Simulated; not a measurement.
# BNH4 (SMILES BN) at r2SCAN/STO-3G

Aim: the electronic atomisation energy of BNH4 at r2SCAN/STO-3G, from 4 runs. 

The results are computed with an electronic-structure code.

47 further runs of the same task are left out: 47 set aside as unsound or not needed.

### 1 The system as given

BNH4 has 6 atoms, charge 0, and is taken as a singlet. As SMILES, `BN`. The shape is that of a PBE0-D4/def2-TZVP optimisation.

Bond lengths: B1–N2 1.385 Å, B1–H3 1.197 Å, B1–H4 1.197 Å, N2–H5 1.006 Å, N2–H6 1.006 Å. Angles: B1–N2–H5 123.2°, B1–N2–H6 123.2°, N2–B1–H3 119.0°, N2–B1–H4 119.0°, H5–N2–H6 113.5°, H3–B1–H4 122.0°.

### 2 A single-point energy at r2SCAN/STO-3G

Input file input.yaml:

```yaml
crystal:
  periodic: [false, false, false]
  atoms:
    - symbol: B
      position_ang: [-0.128200, -0.679600, -0.025600]
    - symbol: N
      position_ang: [0.146100, 0.677400, 0.010800]
    - symbol: H
      position_ang: [0.225800, -1.368000, 0.887500]
    - symbol: H
      position_ang: [-0.712000, -1.128700, -0.969200]
    - symbol: H
      position_ang: [-0.121600, 1.313700, -0.720800]
    - symbol: H
      position_ang: [0.632000, 1.121400, 0.771300]
basis:
  gaussian:
    orbitals: STO-3G
magnetization:
  spin_polarized: false
hamiltonian:
  xc: {name: r2SCAN}
accuracy: high
```

Launch:

```sh
$ dft run input.yaml --threads 1 --pin off --max-ram 2610MiB --events-out events.jsonl --progress --plain --runs-dir runs
```

What it wrote:

```text
Warning: RAYON_NUM_THREADS=1 ignored (pool sized by the plan → 1); use --threads N
Functional definition: r2SCAN
  name "r2SCAN"
  parameter k0 = 0.174
  parameter k1 = 0.065
  parameter a1 = 4.9479
  exchange = r2scan_x(k0 = k0, k1 = k1, a1 = a1)
  correlation = r2scan_c
230 factors; integrals over basis functions are off by at most 7.8e-9 eV
mean field evaluation 1: about -2202.4076 eV, gradient 8.3e0 eV
mean field evaluation 2: about -2202.4255 eV, gradient 8.5e0 eV
mean field evaluation 4: about -2202.6246 eV, gradient 4.0e-2 eV
mean field evaluation 8: about -2202.5612 eV, gradient 1.2e-2 eV
mean field -2202.56117781 eV, -80.9426303349 hartree, gradient 2.7e-8 eV, S^2 0.000000; 0 other end points of the search recorded, 0 dependent functions left out
reference -2202.56117820 eV, -80.9426303491 hartree; 8, 8 occupied and 6, 6 virtual orbitals, 230 factors
Total energy: -2202.56117820 eV, -80.9426303491 hartree
```

Wall time 1.8 s (1 thread of Arm Neoverse V1, shared host); peak memory 0.12 GiB.

### 3 The B atom

Input file input.yaml:

```yaml
basis:
  gaussian:
    orbitals: STO-3G
crystal:
  periodic: [false, false, false]
  atoms:
    - symbol: B
      position_ang: [0.000000, 0.000000, 0.000000]
magnetization:
  spin_polarized: true
  initial_magnetization: 1
hamiltonian:
  xc: {name: r2SCAN}
accuracy: high
```

Launch:

```sh
$ dft run input.yaml --threads 1 --pin off --max-ram 2610MiB --events-out events.jsonl --progress --plain --runs-dir runs
```

What it wrote:

```text
Warning: RAYON_NUM_THREADS=1 ignored (pool sized by the plan → 1); use --threads N
Functional definition: r2SCAN
  name "r2SCAN"
  parameter k0 = 0.174
  parameter k1 = 0.065
  parameter a1 = 4.9479
  exchange = r2scan_x(k0 = k0, k1 = k1, a1 = a1)
  correlation = r2scan_c
15 factors; integrals over basis functions are off by at most 8.9e-10 eV
mean field evaluation 1: about -659.9161 eV, gradient 3.2e-10 eV
mean field evaluation 2: about -659.9181 eV, gradient 7.4e-10 eV
mean field evaluation 4: about -659.9147 eV, gradient 0.0e0 eV
mean field evaluation 8: about -659.6135 eV, gradient 2.1e0 eV
mean field evaluation 16: about -659.9149 eV, gradient 5.3e-10 eV
mean field -659.91808795 eV, -24.2515424236 hartree, gradient 0.0e0 eV, S^2 0.750000; 7 other end points of the search recorded, 0 dependent functions left out
reference -659.91808847 eV, -24.2515424429 hartree; 3, 2 occupied and 2, 3 virtual orbitals, 15 factors
Total energy: -659.91808847 eV, -24.2515424429 hartree
```

Run time: 1.4 s. Hardware: 1 thread of Arm Neoverse V1, shared host; peak memory 0.096 GiB.

### 4 The H atom at the same level

Input file run.yaml:

```yaml
crystal:
  periodic: [false, false, false]
  atoms:
    - symbol: H
      position_ang: [0.000000, 0.000000, 0.000000]
basis:
  gaussian: {orbitals: STO-3G}
magnetization: {spin_polarized: true, initial_magnetization: 1}
hamiltonian: {xc: r2scan}
accuracy: high
```

Run the same way, it converges to -0.46646 Eh (log not shown).

### 5 The N atom, same level

Input file molecule.yaml:

```yaml
crystal:
  periodic: [false, false, false]
  atoms:
    - symbol: N
      position_ang: [0.000000, 0.000000, 0.000000]
basis:
  gaussian: {orbitals: STO-3G}
magnetization: {spin_polarized: true, initial_magnetization: 3}
accuracy: high
hamiltonian: {xc: {name: r2SCAN}}
```

Launch:

```sh
$ dft run molecule.yaml --threads 1 --pin off --max-ram 2610MiB --events-out events.jsonl --progress --plain --runs-dir runs
```

What it wrote:

```text
Warning: RAYON_NUM_THREADS=1 ignored (pool sized by the plan → 1); use --threads N
Functional definition: r2SCAN
  name "r2SCAN"
  parameter k0 = 0.174
  parameter k1 = 0.065
  parameter a1 = 4.9479
  exchange = r2scan_x(k0 = k0, k1 = k1, a1 = a1)
  correlation = r2scan_c
15 factors; integrals over basis functions are off by at most 1.1e-9 eV
mean field evaluation 1: about -1466.0659 eV, gradient 1.4e-10 eV
mean field evaluation 2: about -1466.0543 eV, gradient 5.0e-10 eV
mean field -1466.05426095 eV, -53.8765003625 hartree, gradient 0.0e0 eV, S^2 3.750000; 0 other end points of the search recorded, 0 dependent functions left out
reference -1466.05426113 eV, -53.8765003691 hartree; 5, 2 occupied and 0, 3 virtual orbitals, 15 factors
Total energy: -1466.05426113 eV, -53.8765003691 hartree
```

Wall time 0.62 s (1 thread of Arm Neoverse V1, shared host); peak memory 0.094 GiB.

### 6 Results

Level: r2SCAN/STO-3G.

| quantity | value |
| --- | --- |
| molecule: total energy | -80.94263 Eh |
| B atom: total energy | -24.25154 Eh |
| B atom: ⟨S²⟩ | 0.750 |
| H atom: total energy | -0.46646 Eh |
| H atom: ⟨S²⟩ | 0.750 |
| N atom: total energy | -53.87650 Eh |
| N atom: ⟨S²⟩ | 3.750 |
| electronic atomisation energy | 25.817 eV |

Taking the molecule apart into free atoms costs 25.82 eV (2491 kJ/mol), before zero-point energy and without spin-orbit coupling. In a minimal basis such a difference can be off by several eV, whatever the method.
